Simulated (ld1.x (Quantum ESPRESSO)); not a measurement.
# Nickel: generating and testing an ultrasoft potential

Task: generate the file, and judge it by its errors in other configurations, its logarithmic derivatives, its ghosts and its cutoff.

Program: ld1.x (Quantum ESPRESSO) 7.5. Reference atom: PBE, scalar-relativistic, spherical and spin-unpolarised. All values are calculated.

### Step 1. The design

Typed settings, in words:

| Property | Result |
| --- | --- |
| element | nickel (Ni, Z = 28) |
| type | ultrasoft |
| frozen core | [Ar] |
| valence charge | 10 |
| reference configuration | 3d8 4s2 4p0 |
| partial waves | 4s (bound): rcut 1.40, rcutus 1.85 bohr; 4s channel at 1.1 Ry: rcut 1.40, rcutus 1.85 bohr; 4p (bound, empty): rcut 3.25, rcutus 3.40 bohr; 4p channel at 1.6 Ry: rcut 3.25, rcutus 3.40 bohr; 3d (bound): rcut 1.50, rcutus 1.65 bohr; 3d channel at -0.2 Ry: rcut 1.50, rcutus 1.65 bohr |
| local potential | all-electron potential smoothed inside 2.70 bohr (lloc = -1) |
| core correction | Bessel-smoothed model core, default radius (core density twice the valence density) |
| augmentation charge | PSQ, inside the norm-conserving radii |

The outer shells as boxes (Hund's rule for the drawing; the calculation is spin-unpolarised):

```
[Ar] core
3d [↑↓][↑↓][↑↓][↑ ][↑ ]
4s [↑↓]
4p [  ][  ][  ]
```

An earlier all-electron run gives the scale for the radii.

All-electron outer shells of the reference configuration (PBE, scalar-relativistic, ld1.x):

| shell | level (eV) | outermost node (bohr) | outermost maximum (bohr) |
| --- | --- | --- | --- |
| 3s | -111.06 | 0.30 | 0.64 |
| 3p | -71.39 | 0.27 | 0.65 |
| 3d | -8.87 | – | 0.63 |
| 4s | -5.64 | 0.92 | 2.24 |
| 4p | -1.22 | 1.00 | 3.17 |

### Step 2. Generation

Input file Ni.in:

```
 &input
   title='Ni', zed=28., rel=1, dft='PBE', iswitch=3,
   config='[Ar] 3d8 4s2 4p0',
   nld=3, rlderiv=3.70, eminld=-3.0, emaxld=5.0, deld=0.02
 /
 &inputp
   pseudotype=3, tm=.true., lloc=-1, rcloc=2.70,
   nlcc=.true., new_core_ps=.true.,
   which_augfun='PSQ', rmatch_augfun_nc=.true.,
   file_pseudopw='Ni.UPF', file_wfcaegen='ae.wfc', file_wfcncgen='nc.wfc', file_beta='beta', file_chi='chi', file_wfcusgen='us.wfc'
 /
6
4S  1  0   2.00   0.00  1.40  1.85  0.0
4S  1  0   0.00   1.10  1.40  1.85  0.0
4P  2  1   0.00   0.00  3.25  3.40  0.0
4P  2  1   0.00   1.60  3.25  3.40  0.0
3D  3  2   8.00   0.00  1.50  1.65  0.0
3D  3  2   0.00  -0.20  1.50  1.65  0.0
 &test
   configts(1)='3d8 4s2 4p0'
 /
```

Started as:

```sh
ld1.x < Ni.in > Ni.out
```

The output, Ni.out (without the banner and most projector matrices):

```text
     Program LD1 v.7.5
     --------------------------- All-electron run ----------------------------

     Ni
     scalar relativistic calculation

     atomic number is 28.00
     dft =PBE   lsd =0 sic =0 latt =0  beta=0.20 tr2=1.0E-14
     Exchange-correlation= PBE
                           (   1   4   3   4   0   0   0)
     mesh =1195 r(mesh) =  98.77016 a.u. xmin = -7.00 dx = 0.01250
     1 Ry =  13.60569312 eV, c = 137.03599908

     n l     nl                  e(Ry)          e(Ha)          e(eV)
     1 0     1S 1( 2.00)      -603.5861      -301.7930     -8212.2067
     2 0     2S 1( 2.00)       -72.1633       -36.0817      -981.8319
     2 1     2P 1( 6.00)       -62.0831       -31.0415      -844.6830
     3 0     3S 1( 2.00)        -8.1627        -4.0813      -111.0590
     3 1     3P 1( 6.00)        -5.2469        -2.6235       -71.3877
     3 2     3D 1( 8.00)        -0.6522        -0.3261        -8.8739
     4 0     4S 1( 2.00)        -0.4147        -0.2074        -5.6426
     4 1     4P 1( 0.00)        -0.0900        -0.0450        -1.2251

     final scf error:  5.8E-15 reached in  36 iterations

     Etot =   -3041.077413 Ry,   -1520.538706 Ha,  -41375.966038 eV

     Ekin =    3083.311555 Ry,    1541.655777 Ha,   41950.590818 eV
     Encl =   -7298.922555 Ry,   -3649.461277 Ha,  -99306.900411 eV
     Eh   =    1300.991314 Ry,     650.495657 Ha,   17700.888570 eV
     Exc  =    -126.457726 Ry,     -63.228863 Ha,   -1720.545015 eV

     normalization and overlap integrals

     s(1S/1S) =  1.000000  <r> =   0.0541  <r2> =    0.0039  r(max) =   0.0353
     s(2S/2S) =  1.000000  <r> =   0.2449  <r2> =    0.0708  r(max) =   0.2055
     s(2P/2P) =  1.000000  <r> =   0.2153  <r2> =    0.0569  r(max) =   0.1641
     s(3S/3S) =  1.000000  <r> =   0.7400  <r2> =    0.6327  r(max) =   0.6410
     s(3P/3P) =  1.000000  <r> =   0.7785  <r2> =    0.7159  r(max) =   0.6491
     s(3D/3D) =  1.000000  <r> =   1.0109  <r2> =    1.3884  r(max) =   0.6331
     s(4S/4S) =  1.000000  <r> =   2.8073  <r2> =    9.2343  r(max) =   2.2374
     s(4P/4P) =  1.000000  <r> =   4.3854  <r2> =   23.4935  r(max) =   3.1750

     ------------------------ End of All-electron run ------------------------

     --------------------- Generating US pseudopotential ---------------------

      Generating local potential from pseudized AE potential:
      Matching radius rcloc =   2.7000

      Local pseudo, rcloc= 2.699 Estimated cut-off energy=     3.33 Ry

      Computing core charge for nlcc:

       r > 0.39 : true rho core
      Core charge pseudized with two Bessel functions
      Integrated core pseudo-charge :  12.72
      Wfc-us  4S rcutus= 1.855  Estimated cut-off energy=    12.16 Ry
      Wfc-us  4S rcutus= 1.855  Estimated cut-off energy=    14.21 Ry
      Wfc-us  4P rcutus= 3.380  Estimated cut-off energy=     6.60 Ry
      Wfc-us  4P rcutus= 3.380  Estimated cut-off energy=    13.53 Ry
      Wfc-us  3D rcutus= 1.637  Estimated cut-off energy=    43.73 Ry
      Wfc-us  3D rcutus= 1.637  Estimated cut-off energy=    51.77 Ry

     Q pseudized with Bessel functions
     Expected ecutrho=     195.5845 due to l1=  2   l2=  2

     ------------------- End of pseudopotential generation -------------------

     [... the all-electron block is printed once more ...]


     Computing logarithmic derivative in   3.71198
     Computing logarithmic derivative in   3.71198
     Computing the partial wave expansion
     R is outside the sphere for l=    0 j= 0.00
     R is outside the sphere for l=    0 j= 0.00
     R is outside the sphere for l=    1 j= 0.00
     R is outside the sphere for l=    1 j= 0.00
     R is outside the sphere for l=    2 j= 0.00
     R is outside the sphere for l=    2 j= 0.00

     ---------------------- Testing the pseudopotential ----------------------

     Ni
     scalar relativistic calculation

     atomic number is 28.00   valence charge is 10.00
     dft =PBE   lsd =0 sic =0 latt =0  beta=0.20 tr2=1.0E-14
     mesh =1195 r(mesh) =  98.77016 xmin = -7.00 dx = 0.01250

     n l     nl             e AE (Ry)        e PS (Ry)    De AE-PS (Ry)
     3 2     3D   1( 8.00)       -0.65222       -0.65222        0.00000
     1 0     4S   1( 2.00)       -0.41473       -0.41473        0.00000
     2 1     4P   1( 0.00)       -0.09004       -0.09004        0.00000

     eps = 4.8E-16  iter =  6

     Etot =   -3041.077413 Ry,   -1520.538706 Ha,  -41375.966038 eV
     Etotps =  -109.434804 Ry,     -54.717402 Ha,   -1488.936363 eV

     Ekin =      23.738244 Ry,      11.869122 Ha,     322.975263 eV
     Encl =    -136.959022 Ry,     -68.479511 Ha,   -1863.422423 eV
     Ehrt =      67.472462 Ry,      33.736231 Ha,     918.009614 eV
     Ecxc =     -54.743299 Ry,     -27.371649 Ha,    -744.820523 eV
     (Ecc =     -37.803838 Ry,     -18.901919 Ha,    -514.347414 eV)
     Epseu=      -8.943190 Ry,      -4.471595 Ha,    -121.678294 eV

     ---------------------- End of pseudopotential test ----------------------
```

It took 0.91 s on 1 thread, shared host. This counts the later configuration tests of the new file too.

Partial waves on a coarse radial grid (AE all-electron, PS pseudo):

```
r (bohr)    4p AE   4p PS    4s AE   4s PS
   0.170   0.0837  0.0054   0.1660  0.0192
   0.340  -0.0718  0.0213  -0.0881  0.0445
   0.510  -0.1609  0.0467  -0.2684  0.0805
   0.680  -0.1468  0.0803  -0.2260  0.1302
   0.850  -0.0779  0.1203  -0.0716  0.1937
   1.020   0.0090  0.1646   0.1070  0.2687
   1.190   0.0955  0.2109   0.2688  0.3501
   1.360   0.1742  0.2573   0.3997  0.4317
   1.530   0.2425  0.3017   0.4981  0.5065
   1.700   0.3003  0.3426   0.5672  0.5680
   1.870   0.3482  0.3788   0.6116  0.6116
   2.040   0.3872  0.4094   0.6360  0.6360
   2.210   0.4184  0.4344   0.6447  0.6447
   2.380   0.4426  0.4537   0.6409  0.6409
   2.550   0.4607  0.4679   0.6276  0.6276
   2.720   0.4734  0.4776   0.6074  0.6074
   2.890   0.4815  0.4834   0.5822  0.5822
   3.060   0.4856  0.4862   0.5535  0.5535
   3.230   0.4863  0.4863   0.5228  0.5228
   3.400   0.4841  0.4841   0.4910  0.4910
   3.570   0.4796  0.4796   0.4589  0.4589
   3.740   0.4732  0.4732   0.4272  0.4272
   3.910   0.4652  0.4652   0.3963  0.3963
   4.080   0.4560  0.4560   0.3666  0.3666
   4.250   0.4457  0.4457   0.3382  0.3382
   4.420   0.4347  0.4347   0.3114  0.3114
```

### Step 3. Transferability test

Input file Ni.test.in:

```
 &input
   title='Ni', zed=28., rel=1, dft='PBE', iswitch=2,
   config='[Ar] 3d8 4s2 4p0'
 /
 &test
   file_pseudo='Ni.UPF', nconf=8,
   configts(1)='3d8 4s2 4p0',
   configts(2)='3d8 4s1 4p0',
   configts(3)='3d8 4s0 4p0',
   configts(4)='3d7 4s0 4p0',
   configts(5)='3d8.5 4s1.5 4p0',
   configts(6)='3d6 4s0 4p0',
   configts(7)='3d9 4s1 4p0',
   configts(8)='3d7 4s2 4p1'
 /
```

Started as:

```sh
ld1.x < Ni.test.in > Ni.test.out
```

Ni.test.out, the pseudopotential blocks:

```text
     ---------------------- Testing the pseudopotential ----------------------

     Ni
     scalar relativistic calculation

     atomic number is 28.00   valence charge is 10.00
     dft =PBE   lsd =0 sic =0 latt =0  beta=0.20 tr2=1.0E-14
     mesh =1195 r(mesh) =  98.77016 xmin = -7.00 dx = 0.01250

     n l     nl             e AE (Ry)        e PS (Ry)    De AE-PS (Ry)
     3 2     3D   1( 8.00)       -0.65222       -0.65222        0.00000
     1 0     4S   1( 2.00)       -0.41473       -0.41473        0.00000
     2 1     4P   1( 0.00)       -0.09004       -0.09004        0.00000

     eps = 4.7E-16  iter =  6

     Etot =   -3041.077413 Ry,   -1520.538706 Ha,  -41375.966038 eV
     Etotps =  -109.434804 Ry,     -54.717402 Ha,   -1488.936363 eV

     Ekin =      23.738244 Ry,      11.869122 Ha,     322.975263 eV
     Encl =    -136.959022 Ry,     -68.479511 Ha,   -1863.422423 eV
     Ehrt =      67.472462 Ry,      33.736231 Ha,     918.009614 eV
     Ecxc =     -54.743299 Ry,     -27.371649 Ha,    -744.820523 eV
     (Ecc =     -37.803838 Ry,     -18.901919 Ha,    -514.347414 eV)
     Epseu=      -8.943190 Ry,      -4.471595 Ha,    -121.678294 eV

     ---------------------- End of pseudopotential test ----------------------
```

7 tests gave no usable energy difference (3d8 4s1 4p0; 3d8 4s0 4p0; 3d7 4s0 4p0; 3d8.5 4s1.5 4p0; others); the test run stopped with "negative rho".

### Step 4. Scattering by logarithmic derivatives

Taken from the files of the generation run. The phase is arctan(r·u′/u) with u = r·R, unwrapped, with energies in Ry. A pole is an energy at which the radial function vanishes at the test radius. The pseudo phase is shifted by a multiple of π to meet the all-electron one at the reference energy. Levels narrower than the energy grid can be missing from the poles. Where the grid stepped over a known ghost or core level, its pole and its step of π were put in at the level's energy. The last column is the largest difference on the grid between −1 and +1 Ry.

| channel | radius (bohr) | reference (Ry) | poles AE | poles PS | window around the reference with phases within 0.05 rad (Ry) | largest difference near zero (rad) |
| --- | --- | --- | --- | --- | --- | --- |
| s | 3.71 | -0.41 | -0.07, 3.25 | -0.54, -0.07, 3.26 | above -0.5 | 3.142 |
| p | 3.71 | -0.09 | 0.57, 3.99 | 0.54, 2.80 | below 1.8 | 0.017 |
| d | 3.71 | -0.65 | -0.64, 1.73 | -0.64, 1.74 | below 3.0 | 0.002 |

Phases (rad) along the scan:

```
E (Ry)    s AE    s PS    p AE    p PS
 -3.00   1.403   4.545   1.409   1.397
 -2.52   1.385   4.526   1.393   1.380
 -2.04   1.357   4.499   1.370   1.356
 -1.56   1.311   4.453   1.336   1.321
 -1.08   1.204   4.345   1.274   1.258
 -0.60   0.386   3.527   1.114   1.097
 -0.12  -1.540  -1.540  -0.106  -0.107
  0.36  -1.751  -1.751  -1.458  -1.474
  0.84  -1.974  -1.974  -1.663  -1.678
  1.32  -2.957  -2.957  -1.826  -1.832
  1.80  -4.311  -4.311  -2.283  -2.311
  2.28  -4.559  -4.559  -4.069  -4.380
  2.76  -4.654  -4.654  -4.503  -4.700
  3.24  -4.711  -4.711  -4.623  -4.825
  3.72  -4.758  -4.757  -4.686  -4.938
  4.20  -4.808  -4.807  -4.732  -5.100
  4.68  -4.882  -4.879  -4.775  -5.438
```

### Step 5. Plane-wave convergence, by spherical Bessel functions

This step uses the generator's waves and projectors in a separate script. Basis: spherical Bessel functions vanishing at 20 bohr, q² up to the cutoff; potential fixed at the reference.

All-electron valence levels (Ry): 4s -0.4147, 4p -0.0900, 3d -0.6522. The lowest levels of each channel (Ry) by cutoff; the last column sums, over occupied levels, occupation times the distance from the level at 400 Ry. A positive value at high cutoff is not a bound level.

```
cutoff (Ry)     s #1     s #2     p #1     d #1    f #1  Σ f·Δε (mRy)
          8  -0.4124   0.0043  -0.0900   0.0609  0.1130        5709.6
         15  -0.4147   0.0040  -0.0900  -0.1191  0.1130        4265.1
         25  -0.4596  -0.4147  -0.0900  -0.5799  0.1130         578.7
         40  -0.5223  -0.4147  -0.0900  -0.6515  0.1130           6.1
         45  -0.5243  -0.4147  -0.0900  -0.6516  0.1130           5.3
         60  -0.5334  -0.4147  -0.0900  -0.6520  0.1130           1.5
         70  -0.5358  -0.4147  -0.0900  -0.6522  0.1130           0.6
         90  -0.5383  -0.4147  -0.0900  -0.6522  0.1130           0.3
        400  -0.5408  -0.4147  -0.0900  -0.6522  0.1130           0.0
```

The sum stays within 10 mRy from 40 Ry and within 1 mRy from 70 Ry. The sum leaves out empty levels, which can need more. Ghost test: ghost state, bound below the all-electron valence or empty levels of the same l: s at -7.4 eV.

### Step 6. What came out

```
                                                quantity                        value
               cutoffs for 10 and 1 mRy, occupied levels              40 Ry and 70 Ry
                                            bound ghosts                s at -7.36 eV
                                     configuration tests  no usable energy difference
largest phase difference near zero energy, channels read                    3.142 rad
         lowest eigenvalue of the overlap (Bessel basis)                    0.018 (p)
               density cutoff estimated by the generator                       196 Ry
```

In words: A bound ghost (s) makes it unfit for use: electrons can fall into a state that the atom doesn't have. The test run broke off, so later configurations gave nothing; no test gave an energy difference. It counts as of middling hardness, with 40 Ry needed at the looser tolerance. The slowest occupied level is 3d: taken alone it needs 40 Ry to come within 1 mRy, against 10 Ry for 4s. Of the channels read, s scatters worst near zero energy, by up to 3.14 rad. A step near π is an extra or missing state, not a misfit of shape. The pseudo curves have a pole with no partner nearby in the atom's: s at -0.54 Ry. All of this concerns the isolated atom, not yet a solid.
